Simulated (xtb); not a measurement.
**SiH3SeF (SMILES F[SiH2][SeH]): levels of theory compared**

We compute a comparison of 3 runs (GFN-FF, GFN0-xTB, GFN1-xTB) of SiH3SeF. 

The results are computed with xtb 6.7.1 later snapshot.

2 further runs of the same task are left out: 2 that didn't finish.

**1. The structure to begin with**

SiH3SeF: 6 atoms, total charge 0, spin state singlet. SMILES: `F[SiH2][SeH]`. Geometry: relaxed at PBE0-D4/def2-TZVP. This is one conformer, not always the lowest.

Bond lengths: F1–Si2 1.598 Å, Si2–Se3 2.258 Å, Si2–H4 1.479 Å, Si2–H5 1.479 Å, Se3–H6 1.469 Å. Angles: F1–Si2–Se3 112.3°, F1–Si2–H4 106.8°, F1–Si2–H5 108.1°, Se3–Si2–H4 110.7°, Se3–Si2–H5 106.0°, Si2–Se3–H6 92.7°, H4–Si2–H5 113.0°.

**2. Energy and forces at GFN-FF (run 1)**

coord reads:

```
$coord
     -3.377696475156      0.331268989647     -0.145319938984  f
     -0.479045572593      0.082392059034     -0.952610939424  si
      2.175641687282      1.304477943829      2.156744426035  se
     -0.054802057614     -2.597806503523     -1.618550425742  h
     -0.020409042146      1.825097491164     -3.088190432863  h
      1.835490984849     -1.066372452126      3.560244018795  h
$end
```

Launch:

```sh
$ xtb coord --grad --gfnff > run.log
```

The log of the run:

```text
* xtb version 6.7.1
[...]
         ::                     SUMMARY                     ::
         :::::::::::::::::::::::::::::::::::::::::::::::::::::
         :: total energy              -0.459623956300 Eh    ::
         :: gradient norm              0.014737578803 Eh/a0 ::
         ::.................................................::
         :: bond energy               -0.464565596246 Eh    ::
         :: angle energy               0.013821255489 Eh    ::
         :: torsion energy             0.000038601338 Eh    ::
         :: repulsion energy           0.026010445022 Eh    ::
         :: electrostat energy        -0.032661224042 Eh    ::
         :: dispersion energy         -0.002232137480 Eh    ::
         :: HB energy                  0.000000000000 Eh    ::
         :: XB energy                  0.000000000000 Eh    ::
         :: bonded atm energy         -0.000035300381 Eh    ::
         :: external energy            0.000000000000 Eh    ::
         :: add. restraining           0.000000000000 Eh    ::
         :: total charge               0.000000000000 e     ::
[...]
molecular dipole:
                 x           y           z       tot (Debye)
 q only:        0.839      -0.353      -0.294       2.432
           -------------------------------------------------
          | TOTAL ENERGY               -0.459623956300 Eh   |
          | GRADIENT NORM               0.014737578803 Eh/α |
           -------------------------------------------------
########################################################################
[WARNING] Runtime exception occurred
-1- gfnff_setup: Could not read topology file.
########################################################################
[...]
```

Standard error:

```text
normal termination of xtb
```

It took 0.014 s on 1 thread of Arm Neoverse V2, shared host.

**3. Energy and gradient at GFN0-xTB (run 2)**

coord is that of step 2.

Launch:

```sh
$ xtb coord --gfn 0 --grad -P 1 > out.txt
```

The log of the run:

```text
* xtb version 6.7.1
[...]
          :  # basis functions                  30          :
[...]
          :  # electrons                        20          :
[...]
 Zeroth order Hamiltonian       ...        0 min,  0.000 sec ( 26.134%)
[...]
         ::                     SUMMARY                     ::
         :::::::::::::::::::::::::::::::::::::::::::::::::::::
         :: total energy             -10.654155108902 Eh    ::
         :: gradient norm              0.035522112411 Eh/a0 ::
         :: HOMO-LUMO gap              4.489801537372 eV    ::
         ::.................................................::
         :: H0 energy                -10.628615048009 Eh    ::
         :: repulsion energy           0.061314298341 Eh    ::
         :: electrostat energy        -0.085738074906 Eh    ::
         :: -> Gsolv                   0.000000000000 Eh    ::
         ::    -> Gsasa                0.000000000000 Eh    ::
         ::    -> Gshift               0.000000000000 Eh    ::
         :: dispersion energy         -0.001116284328 Eh    ::
         :: short-range corr.          0.000000000000 Eh    ::
         :: add. restraining           0.000000000000 Eh    ::
         :: total charge              -0.000000000000 e     ::
         :::::::::::::::::::::::::::::::::::::::::::::::::::::
[...]
        10        2.0000           -0.4104099             -11.1678 (HOMO)
        11                         -0.2454127              -6.6780 (LUMO)
[...]
     #   Z          covCN         q      C6AA      α(0)
     1   9          0.705    -0.278    12.128     4.013
     2  14          3.409     0.583   141.715    22.571
     3  34          1.798    -0.344   239.198    27.023
     4   1          0.914    -0.063     4.422     3.289
     5   1          0.914    -0.049     4.079     3.159
     6   1          0.922     0.151     1.384     1.840
[...]
          | TOTAL ENERGY              -10.654155108902 Eh   |
          | GRADIENT NORM               0.035522112411 Eh/α |
          | HOMO-LUMO GAP               4.489801537372 eV   |
           -------------------------------------------------
[...]
```

Standard error:

```text
normal termination of xtb
```

Wall time 0.018 s (1 thread of Arm Neoverse V2, shared host).

**4. Energy and forces at GFN1-xTB (run 3)**

xcontrol reads:

```
$chrg 0
$spin 0
$end
```

input.xyz reads:

```xyz
6

F     -1.787400     0.175300    -0.076900
Si    -0.253500     0.043600    -0.504100
Se     1.151300     0.690300     1.141300
H     -0.029000    -1.374700    -0.856500
H     -0.010800     0.965800    -1.634200
H      0.971300    -0.564300     1.884000
```

Launch:

```sh
$ xtb input.xyz --grad --gfn 1 --json --input xcontrol > out.txt
```

The log of the run:

```text
* xtb version 6.7.1
[...]
          :  # basis functions                  30          :
[...]
          :  # electrons                        20          :
[...]
          :  Hamiltonian                  GFN1-xTB          :
[...]
          :  net charge                          0          :
          :  unpaired electrons                  0          :
[...]
   *** convergence criteria satisfied after 10 iterations ***
[...]
         ::                     SUMMARY                     ::
         :::::::::::::::::::::::::::::::::::::::::::::::::::::
         :: total energy             -12.086724904820 Eh    ::
         :: gradient norm              0.032245491477 Eh/a0 ::
         :: HOMO-LUMO gap              6.024283771355 eV    ::
         ::.................................................::
         :: SCC energy               -12.126243716545 Eh    ::
         :: -> electrostatic           0.013114058890 Eh    ::
         :: repulsion energy           0.041140873025 Eh    ::
         :: dispersion energy         -0.001622061299 Eh    ::
         :: halogen bond corr.         0.000000000000 Eh    ::
         :: add. restraining           0.000000000000 Eh    ::
         :: total charge              -0.000000000000 e     ::
         :::::::::::::::::::::::::::::::::::::::::::::::::::::
[...]
        10        2.0000           -0.3997964             -10.8790 (HOMO)
        11                         -0.1784080              -4.8547 (LUMO)
[...]
     #   Z sym  total        # sym  WBO       # sym  WBO       # sym  WBO
 ---------------------------------------------------------------------------
     1   9      1.320 --     2      1.274
     2  14      4.522 --     3      1.326     1      1.274     5      0.933
                             4      0.930
     3  34      2.337 --     2      1.326     6      0.937
     4   1      0.993 --     2      0.930
     5   1      0.992 --     2      0.933
     6   1      1.001 --     3      0.937
 ---------------------------------------------------------------------------
[...]
          | TOTAL ENERGY              -12.086724904820 Eh   |
          | GRADIENT NORM               0.032245491477 Eh/α |
          | HOMO-LUMO GAP               6.024283771355 eV   |
           -------------------------------------------------
[...]
```

Standard error:

```text
normal termination of xtb
```

Wall time 0.018 s (1 thread of Arm Neoverse V2, shared host).

**5. The series**

```
run     level  energy (Eh)  dipole moment (D)  dispersion energy (kJ/mol)  largest force (eV/Å)  wall time
  1    GFN-FF    -0.459624               2.43                       -5.86                 0.425    0.014 s
  2  GFN0-xTB   -10.654155               1.53                       -2.93                 1.321    0.018 s
  3  GFN1-xTB   -12.086725               1.03                       -4.26                 0.998    0.018 s
```

**6. Results**

| quantity | value |
| --- | --- |
| run 3: total energy | -12.08672 Eh |
| run 3: dipole moment | 1.03 D |
| run 3: HOMO energy | -10.88 eV |
| run 3: LUMO energy | -4.85 eV |
| run 3: HOMO–LUMO gap | 6.02 eV |
| run 3: dispersion energy | -4.26 kJ/mol |
| run 3: largest force on an atom | 0.998 eV/Å |

The dipole moment (its size) runs from 1.03 D (GFN1-xTB) to 2.43 D (GFN-FF). Force-field and semi-empirical energies have zeros of their own, so their totals don't compare. All runs together took 0.05 s, the longest 0.018 s.
